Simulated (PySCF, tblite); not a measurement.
# C4H8N2OSi2: geometry, infrared bands and NMR shifts

What infrared bands and NMR shifts should C4H8N2OSi2 (`N#CCCO[Si@H]([SiH3])C#N`) show?

Computed with tblite 0.8.0 and PySCF 2.14.0, with density-fitted response routines of our own, on a single molecule in the gas phase. Atoms are numbered from 0 throughout.

### Step 1. The starting structure

17 atoms, charge 0, multiplicity 1; geometry from: force field or distance geometry start.

Bonds of the start (Å): N0–C1 1.16, C1–C2 1.48, C2–C3 1.54, C3–O4 1.42, O4–Si5 1.69, Si5–Si6 2.31, Si5–C7 1.87, C7–N8 1.17, C2–H9 1.10, C2–H10 1.09, C3–H11 1.11, C3–H12 1.08, Si5–H13 1.49, Si6–H14 1.49, Si6–H15 1.50, Si6–H16 1.49.

### Step 2. Geometry optimisation with GFN2-xTB

Job settings and geometry (Å):

```
{"job": {"kind": "relax", "xc": "GFN2-xTB", "basis": "xTB"}, "charge": 0, "multiplicity": 1}
N      3.541800     1.811700    -0.750100
C      3.078200     0.970500    -0.108000
C      2.536500    -0.127100     0.717900
C      1.322600    -0.750300     0.013200
O      0.201900     0.121200     0.129900
Si    -1.212200    -0.270800    -0.698700
Si    -2.805300     1.381000    -0.415600
C     -1.999600    -1.860100    -0.101900
N     -2.463800    -2.866700     0.265200
H      2.233300     0.263600     1.701700
H      3.297200    -0.886700     0.865200
H      1.078300    -1.701800     0.534500
H      1.550700    -0.975200    -1.019300
H     -0.848900    -0.379100    -2.141400
H     -4.041900     1.060200    -1.177600
H     -3.173400     1.526100     1.036300
H     -2.302300     2.695500    -0.894700
```

Command:

```console
OMP_NUM_THREADS=1 python probes_run.py task.json out
```

The driver reads the jobs from task.json and runs them one after another.

**Question.** This job is followed by: GFN2-xTB harmonic vibrations, gas phase; GIAO PBE0/pcSseg-1 NMR shielding, non-relativistic, gas phase. What will the session give for the following? strongest single infrared mode (GFN2-xTB); zero-point energy (GFN2-xTB); 13C shifts against TMS (PBE0/pcSseg-1); 1H shifts against TMS (PBE0/pcSseg-1, means over atoms taken as alike); 15N shifts against NH3 (PBE0/pcSseg-1); 17O shifts against H2O (PBE0/pcSseg-1); 29Si shifts against TMS (PBE0/pcSseg-1); surface potential, least and greatest.

As calculated:

| quantity | value |
| --- | --- |
| strongest single infrared mode (GFN2-xTB) | 655 cm⁻¹, 407 km/mol |
| zero-point energy (GFN2-xTB) | 68.1 kcal/mol |
| 13C shifts against TMS (PBE0/pcSseg-1) | 125.1, 123.1, 66.9, 22.4 ppm |
| 1H shifts against TMS (PBE0/pcSseg-1, means over atoms taken as alike) | 5.42, 4.25, 3.91, 3.62, 2.68, 2.28 ppm |
| 15N shifts against NH3 (PBE0/pcSseg-1) | 366.0, 302.0 ppm |
| 17O shifts against H2O (PBE0/pcSseg-1) | 33.2 ppm |
| 29Si shifts against TMS (PBE0/pcSseg-1) | -38.3, -113.9 ppm |
| surface potential, least and greatest | -1.63 V and 1.76 V |

In words: The optimisation took 114 steps and gained 0.342 eV; among the close pairs (by a distance rule), O4–Si5 changed most, from 1.685 to 1.626 Å. No mode is imaginary among the 45: a minimum at this level. The strongest single mode, at 655 cm⁻¹, moves mainly H13 and Si5. Unscaled tight-binding wavenumbers are off by several per cent, some by more. Its intensities can rank the bands wrongly. At PBE0/pcSseg-1: Shielding is most anisotropic at N8 (span 579 ppm, paramagnetic term -437 ppm). At PBE0/pcSseg-1, counted by nearest atom on the grid, the HOMO lies on O4 20 %; H13 18 %, the LUMO on Si5 22 %; N8 17 %.

Wall times with 17 atoms in the input: PBE0/pcSseg-1 NMR shielding in PySCF, 81 s, on one thread of Arm Neoverse N1. The hosts were shared with other jobs, which can slow a run.
